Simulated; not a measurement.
# C4N: from a guess to a relaxed structure, part 3 of 3

Aim: relax a trial structure of C4N and see where it ends.

DFT PBE, scalar-relativistic, plane waves, PAW. Earlier steps stand in the parts before.

### Step 5. Spin check on a coarse mesh

The input, input.yaml:

```yaml
crystal:
  lattice:
    - [2.3842131683, -4.3145768087, 0.0]
    - [2.3842131683, 4.3145768087, 0.0]
    - [0.0, 0.0, 2.561780325]
  atoms:
    - { symbol: C, position: [0.762557199, 0.762557199, 0.5], spin: 1.0 }
    - { symbol: C, position: [0.0808436346, 0.9191563654, 0.0], spin: 1.0 }
    - { symbol: C, position: [0.9191563654, 0.0808436346, 0.0], spin: 1.0 }
    - { symbol: C, position: [0.237442801, 0.237442801, 0.5], spin: 1.0 }
    - { symbol: "N", position: [0.5, 0.5, 0.5], spin: 1.0 }
basis:
  ecutwfc: 420
kpoints:
  mp_grid: { grid: [4, 4, 6] }
hamiltonian:
  xc: pbe
scf:
  occupations: { method: gaussian, width: 0.1 }
  lower_state_search: "off"
output:
  forces: true
  stress: true
  eigenvalues: true
  populations: true
magnetization:
  spin_polarized: true
```

On the command line:

```bash
$ dft run input.yaml --threads 1 --pin off --max-ram 2560MiB --backend cpu --events-out ev --progress --plain --runs-dir out
```

The log of the run, cut to the lines that bear on the results:

```text
[...]
SCF converged after 18 iterations
Magnetization: -0.0000 μB (10.5000 up, 10.5000 down)
Absolute magnetization: 0.0000 μB (∫|ρ↑−ρ↓|, with the PAW one-centre terms)
Spin contamination: 0.0000 ħ² per cell (⟨S²⟩ above its minimum at these occupations)
[...]
  k-point 0 ↑: bands = ["-16.8451", "-13.6332", "-11.0952", "-4.3815", "-3.1216", "-0.8984", "0.2263", "0.9607", "1.0787", "3.7062", "5.4534", "5.9289", "9.9710", "11.0811", "11.8160", "12.0743", "12.4957", "13.1343"]
[...]
--- Löwdin populations: 5 sites ---
  site symbol       q [e]    m [muB]
     0      C      3.9050     0.0000
     1      C      3.9893    -0.0000
     2      C      3.9893    -0.0000
     3      C      3.9050     0.0000
     4      N      4.9738    -0.0000
  spilling = 0.011319 (of n_electrons = 21.000000)
```

Wall time 4.5 s (1 thread of Intel Xeon Platinum 8488C (Sapphire Rapids), shared host); peak memory 0.38 GiB.

Per atom:

| atom | Löwdin electrons |
| --- | --- |
| C1 | 3.91 |
| C2 | 3.99 |
| C3 | 3.99 |
| C4 | 3.91 |
| N5 | 4.97 |

The Löwdin counts miss 0.24 of the 21 electrons, which the atomic orbitals do not span, so they are no charges.

The same cell is solved with trial moments on C and N. The largest site moment that stays is 0.00 μB and the cell's total 0.00 μB. The workflow keeps spin only above 0.25 μB on a site, so the next run goes without spin.

### Step 6. Full relaxation

The end of the coarse run is made exact in the group found at a tolerance of 0.06 Å and reduced to its primitive cell.

The input, input.yaml:

```yaml
crystal:
  lattice:
    - [2.3842131683, -4.3145768087, 0.0]
    - [2.3842131683, 4.3145768087, 0.0]
    - [0.0, 0.0, 2.561780325]
  atoms:
    - { symbol: C, position: [0.762557199, 0.762557199, 0.5] }
    - { symbol: C, position: [0.0808436346, 0.9191563654, 0.0] }
    - { symbol: C, position: [0.9191563654, 0.0808436346, 0.0] }
    - { symbol: C, position: [0.237442801, 0.237442801, 0.5] }
    - { symbol: "N", position: [0.5, 0.5, 0.5] }
basis:
  ecutwfc: 420
kpoints:
  mp_grid: { grid: [10, 10, 14] }
hamiltonian:
  xc: pbe
scf:
  occupations: { method: gaussian, width: 0.1 }
output:
  forces: true
  stress: true
  eigenvalues: true
relax:
  adjacent_minimum: "off"
  f_tol: 0.01
  max_steps: 80
  cell: { stress_tol: 0.05 }
```

On the command line:

```bash
$ dft run input.yaml --threads 1 --pin off --max-ram 2560MiB --backend cpu --events-out ev --progress --plain --runs-dir out
```

The log of the run:

```text
Warning: RAYON_NUM_THREADS=1 ignored (pool sized by the plan → 1); use --threads N
[... 9 set-up lines as earlier in the session ...]
Crystal: 5 atoms, lattice volume = 52.705 Å³
Basis set: ecut = 420 eV, 1013 PW (Γ), exchange–correlation on 72×72×36 points (8 copies of the dense FFT grid, shifted against one another)
Bands: 16, of which v1, the nominal top of the filled ones, is band 11 counted from 1 (10 counted from 0)
[... 1 set-up line as earlier in the session ...]
Space group: Cmmm (ITA 65), of the structure as read, at distance tolerance 3.7e-5 Å
k-points: 248 of 1400
[... 8 set-up lines as earlier in the session ...]
SCF iter   1: F=—  HF=-1376.407239 eV  |F-HF|=—  |Δ(HF+E_count)|=         —  Δρ=1.51e-2  dr2=1.08e-1  ethr=1.77e-3  ⟨swp⟩=5.4  Hψ=21204  notcnv=0
preconditioner: auto → LDOS  [metal: Δε(μ)=0.005 eV  Ē_g=13.641 eV  σ=0.100 eV  W_gap=0.03  n_scr=6 (ndim 8)  ℏωp=23.4 eV  f_vac=0.150  D(μ)=1.15/eV (n_scr^D=6)  β→1.0]
SCF iter   2: F=—  HF=-1376.388694 eV  |F-HF|=—  |Δ(HF+E_count)|=   1.85e-2  Δρ=7.38e-3  dr2=2.99e-2  ethr=5.14e-4  ⟨swp⟩=2.0  Hψ=8813  notcnv=0  defer=300
SCF iter   3: F=—  HF=-1376.378766 eV  |F-HF|=—  |Δ(HF+E_count)|=   9.93e-3  Δρ=1.36e-3  dr2=1.08e-3  ethr=1.42e-4  ⟨swp⟩=2.0  Hψ=6483  notcnv=0  defer=300
SCF iter   4: F=—  HF=-1376.378510 eV  |F-HF|=—  |Δ(HF+E_count)|=   2.56e-4  Δρ=2.26e-4  dr2=1.92e-5  ethr=5.15e-6  ⟨swp⟩=2.0  Hψ=5586  notcnv=0  defer=300
SCF iter   5: F=—  HF=-1376.378508 eV  |F-HF|=—  |Δ(HF+E_count)|=   1.96e-6  Δρ=5.34e-5  dr2=6.72e-7  ethr=9.12e-8  ⟨swp⟩=2.0  Hψ=6099  notcnv=0  defer=300
SCF iter   6: F=-1376.378509 eV  HF=-1376.378509 eV  |F-HF|=2.01e-8  |Δ(HF+E_count)|=   1.10e-6  Δρ=9.92e-6  dr2=5.14e-8  ethr=4.76e-10  ⟨swp⟩=9.3  Hψ=20453  notcnv=0
SCF 1 converged in 6 iterations: F = -1376.378509 eV  dr2 = 5.14e-8
relax step   1: F+E_penalty+E_count = -1376.37850876 eV  Δ(F+E_penalty+E_count) = +0.000e0 eV  max|allowed force component| = 3.258e-1 eV/Å  Δτ_max = 0.0000 Å  P = +0.463 GPa  Ω = 52.705 Å³  (6 SCF iters, dr2 threshold 1.00e-7 eV, accepted)
Crystal: 5 atoms, lattice volume = 52.757 Å³
Initial density: handed on by an earlier stage of this run
Initial wavefunctions: those handed on with the density
iter 1 solved again at ethr=1.90e-6 eV; its pass at ethr=3.10e-3 eV (dr2=4.00e-4 eV) is discarded
SCF iter   1: F=—  HF=-1376.379870 eV  |F-HF|=—  |Δ(HF+E_count)|=         —  Δρ=1.06e-3  dr2=4.36e-4  ethr=1.90e-6  ⟨swp⟩=2.6  Hψ=29949  notcnv=0
preconditioner: auto → LDOS  [metal: Δε(μ)=0.019 eV  Ē_g=13.612 eV  σ=0.100 eV  W_gap=0.11  n_scr=6 (ndim 8)  ℏωp=23.4 eV  f_vac=0.143  D(μ)=1.10/eV (n_scr^D=6)  β→1.0]
SCF iter   2: F=—  HF=-1376.379791 eV  |F-HF|=—  |Δ(HF+E_count)|=   7.96e-5  Δρ=6.48e-4  dr2=2.45e-4  ethr=1.90e-6  ⟨swp⟩=2.0  Hψ=6325  notcnv=0
SCF iter   3: F=—  HF=-1376.379702 eV  |F-HF|=—  |Δ(HF+E_count)|=   8.90e-5  Δρ=5.76e-5  dr2=1.19e-6  ethr=1.17e-6  ⟨swp⟩=2.0  Hψ=5800  notcnv=0
SCF iter   4: F=-1376.379702 eV  HF=-1376.379702 eV  |F-HF|=1.18e-9  |Δ(HF+E_count)|=   1.34e-9  Δρ=1.11e-5  dr2=2.46e-8  ethr=2.38e-9  ⟨swp⟩=6.0  Hψ=18464  notcnv=0
SCF 2 converged in 4 iterations: F = -1376.379702 eV  dr2 = 2.46e-8
relax step   2: F+E_penalty+E_count = -1376.37970185 eV  Δ(F+E_penalty+E_count) = -1.193e-3 eV  max|allowed force component| = 2.007e-1 eV/Å  Δτ_max = 0.0016 Å  P = +0.243 GPa  Ω = 52.757 Å³  energy of the carried Pulay correction = -1.804e-4 eV  (4 SCF iters, dr2 threshold 5.00e-7 eV, accepted)
Crystal: 5 atoms, lattice volume = 52.758 Å³
Basis set: ecut = 420 eV, 1017 PW (Γ), exchange–correlation on 72×72×36 points (8 copies of the dense FFT grid, shifted against one another)
iter 1 solved again at ethr=5.42e-6 eV; its pass at ethr=3.10e-3 eV (dr2=1.14e-3 eV) is discarded
SCF iter   1: F=—  HF=-1376.381256 eV  |F-HF|=—  |Δ(HF+E_count)|=         —  Δρ=1.88e-3  dr2=1.29e-3  ethr=5.42e-6  ⟨swp⟩=2.7  Hψ=30495  notcnv=0
preconditioner: auto → LDOS  [metal: Δε(μ)=0.009 eV  Ē_g=13.601 eV  σ=0.100 eV  W_gap=0.05  n_scr=6 (ndim 8)  ℏωp=23.4 eV  f_vac=0.144  D(μ)=1.13/eV (n_scr^D=6)  β→1.0]
SCF iter   2: F=—  HF=-1376.381081 eV  |F-HF|=—  |Δ(HF+E_count)|=   1.74e-4  Δρ=1.12e-3  dr2=7.17e-4  ethr=5.42e-6  ⟨swp⟩=2.0  Hψ=6324  notcnv=0
SCF iter   3: F=—  HF=-1376.380819 eV  |F-HF|=—  |Δ(HF+E_count)|=   2.62e-4  Δρ=1.02e-4  dr2=4.00e-6  ethr=3.41e-6  ⟨swp⟩=2.0  Hψ=5800  notcnv=0
SCF iter   4: F=—  HF=-1376.380799 eV  |F-HF|=—  |Δ(HF+E_count)|=   2.04e-5  Δρ=2.03e-5  dr2=6.40e-8  ethr=2.38e-9  ⟨swp⟩=7.0  Hψ=21067  notcnv=0
SCF iter   5: F=-1376.380799 eV  HF=-1376.380799 eV  |F-HF|=5.23e-12  |Δ(HF+E_count)|=   2.94e-8  Δρ=1.90e-6  dr2=1.28e-9  ethr=3.05e-10  ⟨swp⟩=2.0  Hψ=13557  notcnv=0
SCF 3 converged in 5 iterations: F = -1376.380799 eV  dr2 = 1.28e-9
relax step   3: F+E_penalty+E_count = -1376.38079883 eV  Δ(F+E_penalty+E_count) = -1.097e-3 eV  max|allowed force component| = 2.026e-2 eV/Å  Δτ_max = 0.0030 Å  P = -0.138 GPa  Ω = 52.758 Å³  energy of the carried Pulay correction = -1.853e-4 eV  (5 SCF iters, dr2 threshold 5.00e-7 eV, accepted)
[... from here on, the SCF cycles and remarks between the steps are left out ...]
relax step   4: F+E_penalty+E_count = -1376.38100789 eV  Δ(F+E_penalty+E_count) = -2.091e-4 eV  max|allowed force component| = 5.024e-3 eV/Å  Δτ_max = 0.0006 Å  P = -0.013 GPa  Ω = 52.715 Å³  energy of the carried Pulay correction = -3.487e-5 eV  (4 SCF iters, dr2 threshold 1.16e-7 eV, accepted)
relax step   5: F+E_penalty+E_count = -1376.38101067 eV  Δ(F+E_penalty+E_count) = -2.778e-6 eV  max|allowed force component| = 9.936e-4 eV/Å  Δτ_max = 0.0002 Å  P = +0.003 GPa  Ω = 52.715 Å³  energy of the carried Pulay correction = -3.447e-5 eV  (4 SCF iters, dr2 threshold 8.23e-9 eV, accepted)
relax step   6: F+E_penalty+E_count = -1376.38118669 eV  Δ(F+E_penalty+E_count) = -1.760e-4 eV  max|allowed force component| = 7.902e-4 eV/Å  Δτ_max = 0.0000 Å  P = +0.007 GPa  Ω = 52.715 Å³  stress off target by 9.61e-2 GPa  SCF on the basis re-selected at this cell (its energy is not comparable with the rows above)  (5 SCF iters)
relax step   7: F+E_penalty+E_count = -1376.38084544 eV  Δ(F+E_penalty+E_count) = +3.413e-4 eV  max|allowed force component| = 5.347e-3 eV/Å  Δτ_max = 0.0015 Å  P = +0.039 GPa  Ω = 52.815 Å³  energy of the carried Pulay correction = -4.003e-4 eV  (5 SCF iters, dr2 threshold 2.31e-8 eV, accepted)
relax step   8: F+E_penalty+E_count = -1376.37985912 eV  Δ(F+E_penalty+E_count) = +9.863e-4 eV  max|allowed force component| = 4.286e-3 eV/Å  Δτ_max = 0.0035 Å  P = +0.036 GPa  Ω = 53.077 Å³  energy of the carried Pulay correction = -1.450e-3 eV  (6 SCF iters, dr2 threshold 1.17e-8 eV, accepted)
relax step   9: F+E_penalty+E_count = -1376.37962236 eV  Δ(F+E_penalty+E_count) = +2.368e-4 eV  max|allowed force component| = 1.336e-2 eV/Å  Δτ_max = 0.0006 Å  P = -0.031 GPa  Ω = 53.139 Å³  energy of the carried Pulay correction = -1.681e-3 eV  (4 SCF iters, dr2 threshold 6.96e-9 eV, rejected (line search))
relax step  10: F+E_penalty+E_count = -1376.37972946 eV  Δ(F+E_penalty+E_count) = +1.297e-4 eV  max|allowed force component| = 4.342e-4 eV/Å  Δτ_max = 0.0003 Å  P = +0.005 GPa  Ω = 53.112 Å³  energy of the carried Pulay correction = -1.584e-3 eV  (5 SCF iters, accepted)
iter 1 solved again at ethr=1.17e-7 eV; its pass at ethr=3.10e-3 eV (dr2=2.45e-5 eV) is discarded
SCF iter   1: F=—  HF=-1376.381395 eV  |F-HF|=—  |Δ(HF+E_count)|=         —  Δρ=5.98e-5  dr2=2.59e-7  ethr=1.17e-7  ⟨swp⟩=3.2  Hψ=32522  notcnv=0
SCF iter   2: F=—  HF=-1376.381377 eV  |F-HF|=—  |Δ(HF+E_count)|=   1.84e-5  Δρ=1.12e-5  dr2=4.81e-8  ethr=1.23e-9  ⟨swp⟩=2.0  Hψ=6602  notcnv=0
SCF iter   3: F=—  HF=-1376.381377 eV  |F-HF|=—  |Δ(HF+E_count)|=   2.87e-9  Δρ=2.61e-6  dr2=1.54e-9  ethr=2.29e-10  ⟨swp⟩=2.0  Hψ=6362  notcnv=0
SCF iter   4: F=—  HF=-1376.381377 eV  |F-HF|=—  |Δ(HF+E_count)|=   1.24e-9  Δρ=7.85e-7  dr2=2.86e-10  ethr=7.33e-12  ⟨swp⟩=2.0  Hψ=6576  notcnv=0
SCF iter   5: F=-1376.381377 eV  HF=-1376.381377 eV  |F-HF|=2.96e-11  |Δ(HF+E_count)|=  4.32e-11  Δρ=2.61e-7  dr2=3.79e-11  ethr=1.00e-12  ⟨swp⟩=3.1  Hψ=16122  notcnv=0
SCF 11 converged in 5 iterations: F = -1376.381377 eV  dr2 = 3.79e-11
relax step  11: F+E_penalty+E_count = -1376.38137662 eV  Δ(F+E_penalty+E_count) = -1.647e-3 eV  max|allowed force component| = 3.581e-4 eV/Å  Δτ_max = 0.0000 Å  P = +0.010 GPa  Ω = 53.112 Å³  stress off target by 4.78e-2 GPa  SCF on the basis re-selected at this cell (its energy is not comparable with the rows above)  (5 SCF iters)
basis re-selected at this cell: Δ(F+E_penalty+E_count) = -1.647e-3 eV, ΔP = +0.005 GPa vs the last step (what re-selecting the basis moved, of the pressure what is left beyond the Pulay correction that the steps carried, after the strain that the cell walked since its last selection, with what the two solves' SCF thresholds leave and, on support functions, any second-order correction that the steps lacked; it is no measure of the basis error at this ecutwfc). This SCF's stress stands 4.78e-2 GPa from its target on what of the cell is left free (relax.cell.stress_tol is 5.00e-2 GPa) and its largest allowed force component is 3.58e-4 eV/Å (relax.f_tol is 1.00e-2 eV/Å): within both
SCF converged after 5 iterations
Free energy (F): -1376.381377 eV
Harris-Foulkes:  -1376.381377 eV  (|F-HF|=2.96e-11)
Internal energy: -1376.375696 eV  (E = F + TS)
E sigma→0 (E₀):  -1376.378536 eV
Entropy (-TS):   -0.005681 eV (-1.136 meV/atom)
Fermi energy:    4.721847 eV
--- Per-component energies (eV) ---
  E_band       = -90.341050
  E_kinetic    = 476.290559
  E_local      = -1114.451635  (includes V_loc(G=0)·N_el)
  E_nonlocal   = 155.634680
  E_hartree    = 370.872284
  E_xc         = -245.962672
  E_vxc        = -306.074221  (∫ρ·V_xc dr)
  E_paw        = -522.484817  (= ΣΔE_a)
  E_vpaw       = -43.485199  (= ΣTr[D̂ρ^β])
  E_aug_tail   = 0.000129  (compensation charges beyond the density's cutoff)
  E_ewald      = -496.274224
  E_smearing   = -0.005681  (= −TS)
  E_closure    = -0.000000  (closes the sum)
  Σ components = -1376.381377   (vs F -1376.381377, Δ=0.00e0)
--- Forces (eV/Å), atoms counted from 1 ---
  atom   1  C     -0.00007521     0.00000000     0.00000000
  atom   2  C      0.00000000     0.00035814     0.00000000
  atom   3  C     -0.00000000    -0.00035814     0.00000000
  atom   4  C      0.00007521    -0.00000000     0.00000000
  atom   5  N      0.00000000    -0.00000000     0.00000000
  max |Σ_I F_I| component: 1.39e-17 eV/Å
--- Stress (GPa, compression-positive) ---
       -0.012825       0.000000      -0.000000
        0.000000       0.047807       0.000000
       -0.000000       0.000000      -0.004071
  P = ⅓ Tr σ = 0.0103 GPa (0.103 kbar)
--- Band table (eV; the first three rows and the last of 248) ---
  k-point 0: bands = ["-16.9635", "-13.7054", "-11.2246", "-4.5389", "-3.1800", "-0.9625", "0.1516", "0.9437", "0.9594", "3.6742", "5.4305", "5.8308", "9.8519", "10.9331", "11.8115", "11.9631"]
  k-point 1: bands = ["-16.8964", "-13.6468", "-11.1689", "-4.4585", "-3.1733", "-1.4778", "0.1855", "0.9902", "1.0375", "3.0677", "5.4847", "6.2264", "9.1293", "11.4522", "11.9604", "12.1012"]
  k-point 2: bands = ["-16.7005", "-13.4744", "-11.0070", "-4.2195", "-3.1632", "-2.7013", "0.2782", "0.8358", "1.3170", "2.3696", "4.6544", "7.4779", "7.9149", "11.6244", "12.1312", "12.2123"]
  k-point 247: bands = ["-15.1870", "-11.8978", "-9.8075", "-8.2659", "-3.6410", "-2.3484", "-2.0530", "-0.1799", "1.6733", "3.5583", "3.7762", "4.4774", "7.2886", "11.4837", "11.5402", "11.6895"]
--- Relaxed structure (9 steps of the walk, 8 accepted, 2 SCFs on fresh bases) ---
  F+E_penalty+E_count = -1376.38137662 eV   max|allowed force component| = 3.581e-4 eV/Å   (the final SCF, on the basis selected at the relaxed cell)
  cell:  # Å, volume = 53.1121 Å³
    - [2.380384376530475, -4.3646131714173135, 0.0]
    - [2.380384376530475, 4.3646131714173135, 0.0]
    - [0.0, 0.0, 2.5560584728185654]
  atoms:
    - { symbol: C, position: [0.763163962011893, 0.763163962011893, 0.5] }
    - { symbol: C, position: [0.08073714325685738, 0.9192628567431427, 0.0] }
    - { symbol: C, position: [0.9192628567431427, 0.08073714325685738, 0.0] }
    - { symbol: C, position: [0.2368360379881071, 0.2368360379881071, 0.5] }
    - { symbol: N, position: [0.5, 0.5, 0.5] }
```

Wall time 92 s (1 thread of Intel Xeon Platinum 8488C (Sapphire Rapids), shared host); peak memory 0.54 GiB.

Step by step:

```
step  energy from step 1 (eV/cell)  largest force component (eV/Å)  pressure (GPa)  volume (Å³)
   1                        0.0000                          0.3258            0.46        52.71
   2                       -0.0012                          0.2007            0.24        52.76
   3                       -0.0023                          0.0203           -0.14        52.76
   4                       -0.0025                          0.0050           -0.01        52.72
   5                       -0.0025                          0.0010            0.00        52.72
   6                       -0.0027                          0.0008            0.01        52.72
   7                       -0.0023                          0.0053            0.04        52.82
   8                       -0.0014                          0.0043            0.04        53.08
   9                       -0.0011                          0.0134           -0.03        53.14
  10                       -0.0012                          0.0004            0.00        53.11
  11                       -0.0029                          0.0004            0.01        53.11
```

Step 1 is the start. Steps 6, 11 each repeat the geometry before them on a plane-wave basis chosen anew, so the energy can jump there without any move. Step 9 was tried and not accepted.

Lengths and angles in the start's conventional setting:

|  | before | after | change |
| --- | --- | --- | --- |
| a (Å) | 4.768 | 4.761 | -0.2 % |
| b (Å) | 8.629 | 8.729 | +1.2 % |
| c (Å) | 2.562 | 2.556 | -0.2 % |
| volume (Å³/atom) | 10.54 | 10.62 | +0.8 % |
| shortest distance (Å) | 1.252 | 1.253 | +0.1 % |
| space group (0.01 Å) | Cmmm | Cmmm | same |

The run keeps the 8 symmetry operations of the start, so it could not have lowered the symmetry.

### Step 7. A run with other settings

The input, input.yaml:

```yaml
crystal:
  lattice:
    - [2.3803843765, -4.3646131714, 0.0]
    - [2.3803843765, 4.3646131714, 0.0]
    - [0.0, 0.0, 2.5560584728]
  atoms:
    - { symbol: C, position: [0.763163962, 0.763163962, 0.5] }
    - { symbol: C, position: [0.0807371433, 0.9192628567, 0.0] }
    - { symbol: C, position: [0.9192628567, 0.0807371433, 0.0] }
    - { symbol: C, position: [0.236836038, 0.236836038, 0.5] }
    - { symbol: "N", position: [0.5, 0.5, 0.5] }
basis:
  ecutwfc: 420
kpoints:
  mp_grid: { grid: [10, 10, 14] }
hamiltonian:
  xc: pbe
scf:
  occupations: { method: fermi_dirac, width: 0.3 }
  n_extra_bands: 0
  max_iter: 75
output:
  forces: true
  eigenvalues: true
  stress: true
```

On the command line:

```bash
$ dft run input.yaml --threads 1 --pin off --max-ram 2560MiB --backend cpu --events-out ev --progress --plain --runs-dir out
```

The log of the run:

```text
Error: inconsistent input (scf.n_extra_bands, scf.occupations.method): n_bands = 11 leaves no empty band above the 11 bands per channel that the deck's 21 electrons occupy, and the occupations search for the Fermi level (a smearing at a finite width, or tetrahedra): a level found among occupied bands alone can fill a metal as an insulator; raise scf.n_extra_bands until at least 12 bands are solved (omitted, it auto-derives to 17) (see scf.n_extra_bands in the input reference)
```

Run time: 0.06 s. Hardware: 1 thread of Intel Xeon Platinum 8488C (Sapphire Rapids), shared host; peak memory 0.089 GiB.

### Step 8. Reading the log

Nothing was computed: the input was turned down at the start. It says: «inconsistent input (scf.n_extra_bands, scf.occupations.method): n_bands = 11 leaves no empty band above the 11 bands per channel that the deck's 21 electrons occupy ...»

In the input, scf.occupations.method is fermi_dirac; scf.occupations.width is 0.3; scf.n_extra_bands is 0. There are no spare bands for the search of the Fermi level.

What to do: delete scf.n_extra_bands (the default then holds) and set scf.occupations.method to gaussian and scf.occupations.width to 0.1.

### Step 9. Results

What follows sums up all 3 parts. Changes of volume or cell count from the first structure of part 1.

| quantity | value |
| --- | --- |
| symmetry at the end (tolerance 0.05 Å) | space group Cmmm (No. 65) |
| conventional cell | a = 4.761 Å, b = 8.729 Å, c = 2.556 Å, α = 90.00°, β = 90.00°, γ = 90.00° |
| volume | 10.62 Å³/atom |
| energy over the elements (uncorrected; H, N, O, F and Cl as molecules) | +2.28 eV/atom |
| gap on the mesh | none (metal) |

The space group Cmmm (No. 65) is kept, and the volume per atom shrinks by 11.7 % from the first guess. The formation energy is positive, so the separate elements lie lower. No finished test with a distortion of lower symmetry is shown, so the end may be a saddle point. A spin-polarised run here lost its starting moments, which speaks against magnetism, though one start doesn't rule it out. Other magnetic orders were not searched.
